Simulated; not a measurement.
**A two-dimensional sheet of MoSe₂ of the 1T type: a line through a two-coordinate scan**

One line of a two-coordinate grid on a two-dimensional sheet of MoSe₂ of the 1T type (3 atoms in the cell): thickness: height of Se2 above Se3, all heights scaled alike is varied, at lattice constant a of the sheet (both vectors scaled alike) = 3.234 Å.

Method: DFT PBE+D3(BJ), scalar-relativistic, plane waves, PAW.

20 further runs of the same task are left out: 20 set aside as unsound or not needed. Runs told in other sessions of the task aren't counted.

## Step 1: Starting point

Symmetry: P-3m1, No. 164, trigonal system. The conventional cell has a = 3.234 Å, b = 3.234 Å, c = 32.000 Å, α = 90.00°, β = 90.00°, γ = 120.00°. Mo (site symmetry -3m) has 6 Se at 2.47 Å in its first shell of neighbours. Se (site symmetry 3m) is surrounded by 3 Mo at 2.47 Å.

Structure file:

```
Mo Se
1.0
     3.23400    0.00000    0.00000
    -1.61700    2.80073    0.00000
     0.00000    0.00000   32.00000
Mo Se
1 2
Direct
  0.00000 0.00000 0.50000
  0.33333 0.66667 0.55072
  0.66667 0.33333 0.44928
```

This is the geometry of the first run shown, built on a cell relaxed beforehand with the same method.

## Step 2: Plan of the line

Atoms count from 1 in the order of the input.

The lattice constant and the thickness of a sheet are varied, nothing relaxed.

The axes are (1) lattice constant a of the sheet (both vectors scaled alike): 7 values from 3.072 to 3.396 Å; (2) thickness: height of Se2 above Se3, all heights scaled alike: 7 values from 3.246 to 3.698 Å.

Nothing else is relaxed. Points are written as (first, second).

## Step 3: The run at (3.234 Å, 3.246 Å)

The sheet is isolated along c: the input cuts the Coulomb interaction between periodic copies.

Input file input.yaml:

```yaml
crystal:
  lattice:
    - [3.234, 0.0, 0.0]
    - [-1.617, 2.8007261559, 0.0]
    - [0.0, 0.0, 32.0]
  atoms:
    - { symbol: Mo, position: [0.0, 0.0, 0.5] }
    - { symbol: Se, position: [0.3333333333, 0.6666666667, 0.55071875] }
    - { symbol: Se, position: [0.6666666667, 0.3333333333, 0.44928125] }
  periodic: [true, true, false]
basis:
  ecutwfc: 420
kpoints:
  mp_grid: { grid: [15, 15, 1] }
hamiltonian:
  xc: pbe
  pseudopotentials: { kind: paw, paw: { folder: soft_1 } }
  dispersion: d3bj
scf:
  occupations: { method: gaussian, width: 0.1 }
output:
  forces: true
  stress: true
  eigenvalues: true
```

Command:

```
> dft run input.yaml --threads 2 --pin off --max-ram 6144MiB --backend cpu --events-out ev --progress --plain --runs-dir out
```

Standard output (excerpt; [...] marks lines left out):

```text
Warning: RAYON_NUM_THREADS=2 ignored (pool sized by the plan → 2); use --threads N
[...]
Pseudopotentials: kind: paw
Pseudopotential: Mo, paw, valence charge 14, recommended cutoff 420 eV (normal), <dir>
Pseudopotential: Se, paw, valence charge 16, recommended cutoff 420 eV (normal), <dir>
Functional definition: PBE
[...]
Crystal: 3 atoms, lattice volume = 289.842 Å³
Basis set: ecut = 420 eV, 5783 PW (Γ), exchange–correlation on 48×48×432 points (8 copies of the dense FFT grid, shifted against one another)
Bands: 28, of which v1, the nominal top of the filled ones, is band 23 counted from 1 (22 counted from 0)
Symmetry: 12 space group operations
Space group: P-3m1 (ITA 164), of the structure as read, at distance tolerance 6.6e-5 Å
k-points: 27 of 225
[...]
SCF iter   1: F=—  HF=-15897.295466 eV  |F-HF|=—  |Δ(HF+E_count)|=         —  Δρ=3.02e-2  dr2=3.76e0  ethr=3.10e-3  ⟨swp⟩=14.5  Hψ=5327  notcnv=0
[...]
SCF iter   8: F=-15896.424297 eV  HF=-15896.424297 eV  |F-HF|=2.20e-8  |Δ(HF+E_count)|=   2.24e-7  Δρ=2.01e-6  dr2=1.14e-8  ethr=2.17e-10  ⟨swp⟩=17.6  Hψ=4952  notcnv=0
[...]
SCF converged after 8 iterations
Free energy (F): -15896.424297 eV
[...]
E sigma→0 (E₀):  -15896.420540 eV
Entropy (-TS):   -0.007513 eV (-2.504 meV/atom)
Fermi energy:    -4.428024 eV
[...]
--- Forces (eV/Å), atoms counted from 1 ---
  atom   1  Mo     0.00000000     0.00000000     0.00000000
  atom   2  Se     0.00000000     0.00000000     1.80477630
  atom   3  Se     0.00000000    -0.00000000    -1.80477630
[...]
--- 2D stress c σ (N/m, compression-positive) ---
        5.090287       0.000000       0.000000
       -0.000000       5.090287       0.000000
        0.000000       0.000000       0.000000
  P = ½ c Tr σ = 5.0903 N/m
--- Band table (eV; the first three rows and the last of 27) ---
[...]
  ° read free of the cell's end (the report's vacuum.weakly_bound_levels)
```

Wall time 5 s (2 threads of Intel Xeon 6975P-C (Granite Rapids), shared host); peak memory 0.65 GiB.

Read from this run: work function 4.43 eV.

## Step 4: Point (3.234 Å, 3.322 Å)

Changes to input.yaml since step 3:

```diff
@@ -7,4 +7,4 @@
     - { symbol: Mo, position: [0.0, 0.0, 0.5] }
-    - { symbol: Se, position: [0.3333333333, 0.6666666667, 0.55071875] }
-    - { symbol: Se, position: [0.6666666667, 0.3333333333, 0.44928125] }
+    - { symbol: Se, position: [0.3333333333, 0.6666666667, 0.55190625] }
+    - { symbol: Se, position: [0.6666666667, 0.3333333333, 0.44809375] }
   periodic: [true, true, false]
@@ -24 +24,5 @@
   eigenvalues: true
+  write_density: true
+  write_potential: true
+  elf: true
+  volumetric_format: npy
```

Command:

```
> dft run input.yaml --threads 2 --pin off --max-ram 6144MiB --backend cpu --events-out ev --progress --plain --runs-dir out
```

Standard output:

```text
Warning: RAYON_NUM_THREADS=2 ignored (pool sized by the plan → 2); use --threads N
Engine: dft, x86_64-unknown-linux-gnu
[... 4 set-up lines as earlier in the session ...]
  parameter kappa = 0.804
  parameter beta = 0.06672455060314922
  exchange = pbe_x(kappa = kappa, mu = beta*pi^2/3)
  correlation = pbe_c(beta = beta)
Crystal: 3 atoms, lattice volume = 289.842 Å³
Basis set: ecut = 420 eV, 5783 PW (Γ), exchange–correlation on 48×48×432 points (8 copies of the dense FFT grid, shifted against one another)
Bands: 28, of which v1, the nominal top of the filled ones, is band 23 counted from 1 (22 counted from 0)
[... 2 set-up lines as earlier in the session ...]
k-points: 27 of 225
Non-local potential: Mo, projectors of the file, l = 0: 3, l = 1: 2, l = 2: 2, l = 3: 1
Non-local potential: Se, projectors of the file, l = 0: 2, l = 1: 2, l = 2: 3, l = 3: 1
PAW form: soft (Blöchl's): semilocal exchange-correlation on the pseudo side does not see the compensation charge
PAW one-centre angular grid: Mo, 590 points (default); XC on 64 Gauss nodes
PAW one-centre angular grid: Se, 590 points (default); XC on 64 Gauss nodes
Initial density: superposition of atomic densities (neutral atoms: chi_scale 0, normalization atom)
Initial wavefunctions: pseudopotential atomic-orbital guess
Functional: x = pbe(κ = 0.804, μ = 0.2195149727645171), c = pbe(β = 0.06672455060314922)
SCF iter   1: F=—  HF=-15897.439347 eV  |F-HF|=—  |Δ(HF+E_count)|=         —  Δρ=3.07e-2  dr2=4.00e0  ethr=3.10e-3  ⟨swp⟩=14.1  Hψ=5261  notcnv=0
preconditioner: auto → LDOS  [metal: Δε(μ)=0.011 eV  Ē_g=9.123 eV  σ=0.100 eV  W_gap=0.06  n_scr=20 (ndim 8)  ℏωp=9.3 eV  f_vac=0.772  D(μ)=1.76/eV (n_scr^D=10)  β→1.0]
SCF iter   2: F=—  HF=-15896.719535 eV  |F-HF|=—  |Δ(HF+E_count)|=   7.20e-1  Δρ=1.59e-2  dr2=7.35e-1  ethr=3.10e-3  ⟨swp⟩=4.0  Hψ=2085  notcnv=0  defer=12
SCF iter   3: F=—  HF=-15896.553804 eV  |F-HF|=—  |Δ(HF+E_count)|=   1.66e-1  Δρ=3.89e-3  dr2=5.66e-2  ethr=1.60e-3  ⟨swp⟩=3.4  Hψ=1933  notcnv=0  defer=12
SCF iter   4: F=—  HF=-15896.536309 eV  |F-HF|=—  |Δ(HF+E_count)|=   1.75e-2  Δρ=7.00e-4  dr2=1.56e-3  ethr=1.23e-4  ⟨swp⟩=4.0  Hψ=1884  notcnv=0  defer=11
SCF iter   5: F=—  HF=-15896.536670 eV  |F-HF|=—  |Δ(HF+E_count)|=   3.61e-4  Δρ=1.30e-4  dr2=8.40e-5  ethr=3.38e-6  ⟨swp⟩=3.3  Hψ=1472  notcnv=0  defer=11
SCF iter   6: F=—  HF=-15896.536684 eV  |F-HF|=—  |Δ(HF+E_count)|=   1.44e-5  Δρ=3.84e-5  dr2=5.41e-6  ethr=1.83e-7  ⟨swp⟩=3.4  Hψ=1458  notcnv=0  defer=11
SCF iter   7: F=—  HF=-15896.536684 eV  |F-HF|=—  |Δ(HF+E_count)|=   1.94e-7  Δρ=8.67e-6  dr2=2.58e-7  ethr=1.18e-8  ⟨swp⟩=4.0  Hψ=1804  notcnv=0  defer=11
SCF iter   8: F=-15896.536684 eV  HF=-15896.536684 eV  |F-HF|=2.27e-8  |Δ(HF+E_count)|=   2.48e-7  Δρ=2.10e-6  dr2=9.17e-9  ethr=2.17e-10  ⟨swp⟩=24.2  Hψ=8317  notcnv=0
SCF 1 converged in 8 iterations: F = -15896.536684 eV  dr2 = 9.17e-9
WARN: The output density's exchange-correlation potential varies sharply where the density is thin. Do not read a vacuum level from v_tot or v_xc, or from such a field of the output density. On a cell that repeats whose density bears no net charge and no dipole along the vacuum's axis use v_es (v_loc + v_h of the components); under efield.dipole_correction with no amplitude use v_es + v_field, which holds any external_charges[].barrier, or the levels of the report's work_function block, which leave it out; under a non-zero efield.amplitude the vacuum is tilted and has no level; on a cell that repeats and bears such a dipole with no correction it is tilted too, and efield.dipole_correction with no amplitude gives each side of its ramp a level where efield: is served; in a cell that repeats whose density bears a net charge (total_charge, or a fill off its count) it is curved and has none; of a slab under crystal.periodic whose density bears no net charge use v_es, which has a level on each side, short of where the two are joined; of another it falls or rises all the way out and has none; of a slab beside external_charges read slab_vacuum_level instead, which it has where they leave it neutral. The grid or the basis barely resolves most such structure, and the values can differ between equally converged runs; as a rule a tighter scf.convergence.dr2_threshold does not remove it. Where the density itself ripples (under the LDA too) a higher basis.ecutwfc lessens it. The files hold the spikes' plane waves up to the density's cutoff. Files: v_tot_of_output_density and the like, and their columns of v_z.tsv (output.write_potential); v_xc_of_output_density and the like, and their columns of v_comp_z.tsv (output.write_potential_components). Measured: with its Gaussian average of σ = 0.25 Å subtracted twice, the exchange-correlation potential is over 0.1 eV at 4 of the grid points where the equally averaged density (valence and model cores) is under 1e-3 e/Å³, and 0.140 eV at the most among them, at an averaged density of 4.3e-10 e/Å³. The input density's (outcome.potential() and, of a run that writes arrays, v_tot and v_xc) is over 0.1 eV, so measured, at 6 points of its own thin density, 0.130 eV at the most. See output.write_potential in the manual, Limitations
SCF converged after 8 iterations
Free energy (F): -15896.536684 eV
Harris-Foulkes:  -15896.536684 eV  (|F-HF|=2.27e-8)
Internal energy: -15896.529438 eV  (E = F + TS)
E sigma→0 (E₀):  -15896.533061 eV
Entropy (-TS):   -0.007247 eV (-2.416 meV/atom)
Fermi energy:    -4.464845 eV
--- Per-component energies (eV) ---
  E_band       = -1616.759747
  E_kinetic    = 647.765589
  E_local      = -139241.203148  (includes V_loc(G=0)·N_el)
  E_nonlocal   = -559.514397
  E_hartree    = 69237.397182
  E_xc         = -348.113647
  E_vxc        = -402.749167  (∫ρ·V_xc dr)
  E_paw        = -7472.083702  (= ΣΔE_a)
  E_vpaw       = -535.842951  (= ΣTr[D̂ρ^β])
  E_aug_tail   = -0.000701  (compensation charges beyond the density's cutoff)
  E_ewald      = 61840.302167
  E_disp       = -1.078782  (pairwise vdW)
  E_smearing   = -0.007247  (= −TS)
  E_closure    = -0.000000  (closes the sum)
  Σ components = -15896.536684   (vs F -15896.536684, Δ=0.00e0)
--- Forces (eV/Å), atoms counted from 1 ---
  atom   1  Mo     0.00000000     0.00000000     0.00000000
  atom   2  Se     0.00000000     0.00000000     1.15890472
  atom   3  Se     0.00000000    -0.00000000    -1.15890472
  max |Σ_I F_I| component: 4.63e-18 eV/Å
--- 2D stress c σ (N/m, compression-positive) ---
        3.143506       0.000000       0.000000
        0.000000       3.143506       0.000000
        0.000000       0.000000       0.000000
  P = ½ c Tr σ = 3.1435 N/m
--- Band table (eV; the first three rows and the last of 27) ---
  k-point 0: bands = ["-66.1331", "-52.8212", "-52.8212", "-52.8209", "-52.8209", "-52.7683", "-52.7683", "-52.7682", "-52.7682", "-52.7465", "-52.7462", "-40.2666", "-40.1317", "-40.1317", "-19.8422", "-18.8497", "-10.9800", "-7.9536", "-7.9536", "-7.6024", "-5.7786", "-5.4265", "-5.4265", "-3.9998", "-3.9998", "-0.9382", "-0.9382", "-0.6056"]
  k-point 1: bands = ["-66.1318", "-52.8212", "-52.8210", "-52.8209", "-52.8206", "-52.7685", "-52.7684", "-52.7682", "-52.7682", "-52.7464", "-52.7461", "-40.2634", "-40.1459", "-40.1349", "-19.7722", "-18.8176", "-10.8882", "-8.3873", "-7.9144", "-7.2477", "-5.8678", "-5.6245", "-5.6041", "-4.0923", "-3.8542", "-1.3319 (-1.3319°)", "-1.0070", "-0.4914"]
  k-point 2: bands = ["-66.1281", "-52.8211", "-52.8209", "-52.8203", "-52.8200", "-52.7688", "-52.7686", "-52.7683", "-52.7682", "-52.7461", "-52.7458", "-40.2545", "-40.1859", "-40.1439", "-19.5677", "-18.7240", "-10.6238", "-8.9406", "-7.8242", "-7.0596", "-6.4979", "-5.9343", "-5.7193", "-4.1693", "-3.6182", "-2.0130", "-1.1404", "-0.2066"]
  k-point 26: bands = ["-66.0989", "-52.8187", "-52.8176", "-52.8176", "-52.8174", "-52.7702", "-52.7701", "-52.7701", "-52.7682", "-52.7434", "-52.7434", "-40.3546", "-40.3546", "-40.1836", "-17.5863", "-17.5863", "-10.1889", "-10.1889", "-10.1101", "-8.4686", "-8.3446", "-8.3446", "-4.1682", "-4.1682", "-3.7003", "-1.4403", "-1.4403", "1.5614"]
  ° read free of the cell's end (the report's vacuum.weakly_bound_levels)
```

Run time: 5.2 s. Hardware: 2 threads of Intel Xeon 6975P-C (Granite Rapids), shared host; peak memory 0.63 GiB.

From the log: work function 4.46 eV.

Density in a lattice plane of the grid's cell (edges 3.23 and 32.00 Å, at 0.000 of the third edge), which holds Mo.

Ten even steps from '0' (0.00 e/Å³) to '9' (7.00 e/Å³):
```
000000
000000
000000
000000
000000
000000
000000
000000
000000
960006
000000
000000
000000
000000
000000
000000
000000
000000
000000
000000
```
Columns run along the first of these edges and rows up along the second, over one cell in 6 and 20 even steps from the bottom left corner. Atoms in the plane (fractional): Mo at (0.00, 0.50).

ELF in the same plane.

Ten even steps from ' ' (0.00) to '@' (0.72):
```
            
            
            
            
            
            
            
    --++--  
::++@@@@@@++
==@@--==--@@
::++@@@@@@++
    --++--  
            
            
            
            
            
            
            
            
```
Columns run along the first of these edges and rows up along the second, over one cell in 6 and 20 even steps from the bottom left corner. Atoms in the plane (fractional): Mo at (0.00, 0.50).

Both are smooth fields of the valence electrons: close to the nuclei they are not physical.

Outside the cores ELF peaks at 0.90 beside Se, off the lines to its neighbours, 0.9 Å from Se; 0.77 on the Se–Mo line, 0.9 Å from Se.

## Step 5: Variant: occupations.method fermi_dirac, occupations.width 0.005

Changes to input.yaml since step 4:

```diff
@@ -19,10 +19,6 @@
 scf:
-  occupations: { method: gaussian, width: 0.1 }
+  occupations: { method: fermi_dirac, width: 0.005 }
 output:
   forces: true
+  eigenvalues: true
   stress: true
-  eigenvalues: true
-  write_density: true
-  write_potential: true
-  elf: true
-  volumetric_format: npy
```

Command:

```
> dft run input.yaml --threads 2 --pin off --max-ram 6144MiB --backend cpu --events-out ev --progress --plain --runs-dir out
```

Standard output (excerpt; [...] marks lines left out):

```text
Warning: RAYON_NUM_THREADS=2 ignored (pool sized by the plan → 2); use --threads N
[...]
[... 4 set-up lines as earlier in the session ...]
[...]
Crystal: 3 atoms, lattice volume = 289.842 Å³
Basis set: ecut = 420 eV, 5783 PW (Γ), exchange–correlation on 48×48×432 points (8 copies of the dense FFT grid, shifted against one another)
Bands: 28, of which v1, the nominal top of the filled ones, is band 23 counted from 1 (22 counted from 0)
[... 2 set-up lines as earlier in the session ...]
k-points: 27 of 225
[...]
SCF iter   1: F=—  HF=-15897.437674 eV  |F-HF|=—  |Δ(HF+E_count)|=         —  Δρ=3.07e-2  dr2=3.98e0  ethr=3.10e-3  ⟨swp⟩=17.0  Hψ=5649  notcnv=0
[...]
SCF iter   9: F=-15896.533080 eV  HF=-15896.533079 eV  |F-HF|=4.86e-7  |Δ(HF+E_count)|=   2.42e-7  Δρ=4.36e-6  dr2=2.44e-8  ethr=2.17e-10  ⟨swp⟩=18.8  Hψ=4855  notcnv=0
[...]
SCF converged after 9 iterations
Free energy (F): -15896.533080 eV
[...]
E sigma→0 (E₀):  -15896.532977 eV
Entropy (-TS):   -0.000205 eV (-0.068 meV/atom)
Fermi energy:    -4.468862 eV
[...]
--- Forces (eV/Å), atoms counted from 1 ---
  atom   1  Mo     0.00000000    -0.00000000     0.00000000
  atom   2  Se     0.00000000     0.00000000     1.16791192
  atom   3  Se     0.00000000    -0.00000000    -1.16791192
[...]
--- 2D stress c σ (N/m, compression-positive) ---
        3.097195       0.000000       0.000000
       -0.000000       3.097195       0.000000
        0.000000       0.000000       0.000000
  P = ½ c Tr σ = 3.0972 N/m
--- Band table (eV; the first three rows and the last of 27) ---
[...]
  ° read free of the cell's end (the report's vacuum.weakly_bound_levels)
```

Run time: 4.5 s. Hardware: 2 threads of Intel Xeon 6975P-C (Granite Rapids), shared host; peak memory 0.66 GiB.

| run | ending | energy change | gap (eV) | force (eV/Å) | cycles | time |
| --- | --- | --- | --- | --- | --- | --- |
| step 4 | converged | 0 | 0.00 | 1.16 | 8 | 5.2 s |
| variant | converged | 0.0 meV/atom (σ→0) | 0.00 | 1.17 | 9 | 4.5 s |

Changing the smearing leaves the energy as it was (0.0 meV/atom).

## Step 6: Point (3.234 Å, 3.397 Å)

Changes to input.yaml since step 4:

```diff
@@ -7,4 +7,4 @@
     - { symbol: Mo, position: [0.0, 0.0, 0.5] }
-    - { symbol: Se, position: [0.3333333333, 0.6666666667, 0.55190625] }
-    - { symbol: Se, position: [0.6666666667, 0.3333333333, 0.44809375] }
+    - { symbol: Se, position: [0.3333333333, 0.6666666667, 0.553078125] }
+    - { symbol: Se, position: [0.6666666667, 0.3333333333, 0.446921875] }
   periodic: [true, true, false]
```

Command:

```
> dft run input.yaml --threads 2 --pin off --max-ram 6144MiB --backend cpu --events-out ev --progress --plain --runs-dir out
```

Standard output (excerpt; [...] marks lines left out):

```text
Warning: RAYON_NUM_THREADS=2 ignored (pool sized by the plan → 2); use --threads N
[...]
[... 4 set-up lines as earlier in the session ...]
[...]
Crystal: 3 atoms, lattice volume = 289.842 Å³
Basis set: ecut = 420 eV, 5783 PW (Γ), exchange–correlation on 48×48×432 points (8 copies of the dense FFT grid, shifted against one another)
Bands: 28, of which v1, the nominal top of the filled ones, is band 23 counted from 1 (22 counted from 0)
[... 2 set-up lines as earlier in the session ...]
k-points: 27 of 225
[...]
SCF iter   1: F=—  HF=-15897.539514 eV  |F-HF|=—  |Δ(HF+E_count)|=         —  Δρ=3.12e-2  dr2=4.26e0  ethr=3.10e-3  ⟨swp⟩=14.3  Hψ=5198  notcnv=0
[...]
SCF iter   8: F=-15896.600867 eV  HF=-15896.600867 eV  |F-HF|=1.34e-8  |Δ(HF+E_count)|=   6.68e-8  Δρ=2.62e-6  dr2=2.77e-8  ethr=2.17e-10  ⟨swp⟩=21.7  Hψ=8720  notcnv=0
[...]
WARN: The input density's exchange-correlation potential varies sharply where the density is thin. Do not read a vacuum level from v_tot or v_xc, or from such a field of the output density. On a cell that repeats whose density bears no net charge and no dipole along the vacuum's axis use [...]
SCF converged after 8 iterations
Free energy (F): -15896.600867 eV
[...]
E sigma→0 (E₀):  -15896.597738 eV
Entropy (-TS):   -0.006257 eV (-2.086 meV/atom)
Fermi energy:    -4.503205 eV
[...]
--- Forces (eV/Å), atoms counted from 1 ---
  atom   1  Mo    -0.00000000     0.00000000     0.00000000
  atom   2  Se     0.00000000     0.00000000     0.55895996
  atom   3  Se     0.00000000    -0.00000000    -0.55895996
[...]
--- 2D stress c σ (N/m, compression-positive) ---
        1.460445       0.000000       0.000000
        0.000000       1.460445       0.000000
        0.000000       0.000000       0.000000
  P = ½ c Tr σ = 1.4604 N/m
--- Band table (eV; the first three rows and the last of 27) ---
[...]
  ° read free of the cell's end (the report's vacuum.weakly_bound_levels)
```

Wall time 5.9 s (2 threads of Intel Xeon 6975P-C (Granite Rapids), shared host); peak memory 0.66 GiB.

This gives work function 4.50 eV.

Density in a lattice plane of the grid's cell (edges 3.23 and 32.00 Å, at 0.000 of the third edge), which holds Mo.

Ten even steps from ' ' (0.00 e/Å³) to '@' (7.00 e/Å³):
```
            
            
            
            
            
            
            
            
            
@@**      **
            
            
            
            
            
            
            
            
            
            
```
Columns run along the first of these edges and rows up along the second, over one cell in 6 and 20 even steps from the bottom left corner. Atoms in the plane (fractional): Mo at (0.00, 0.50).

ELF in the same plane.

Values, 12 rows by 6 columns:
```
0.00 0.00 0.00 0.00 0.00 0.00
0.00 0.00 0.00 0.00 0.00 0.00
0.00 0.00 0.00 0.00 0.00 0.00
0.00 0.00 0.00 0.00 0.00 0.00
0.02 0.11 0.54 0.72 0.54 0.11
0.29 0.72 0.22 0.30 0.22 0.72
0.02 0.11 0.54 0.72 0.54 0.11
0.00 0.00 0.00 0.00 0.00 0.00
0.00 0.00 0.00 0.00 0.00 0.00
0.00 0.00 0.00 0.00 0.00 0.00
0.00 0.00 0.00 0.00 0.00 0.00
0.00 0.00 0.00 0.00 0.00 0.00
```
Columns run along the first of these edges and rows up along the second, over one cell in 6 and 12 even steps from the bottom left corner. Atoms in the plane (fractional): Mo at (0.00, 0.50).

Both are smooth fields of the valence electrons: close to the nuclei they are not physical.

Outside the cores ELF peaks at 0.89 beside Se, off the lines to its neighbours, 1.1 Å from Se.

[end of part 1 of 2]
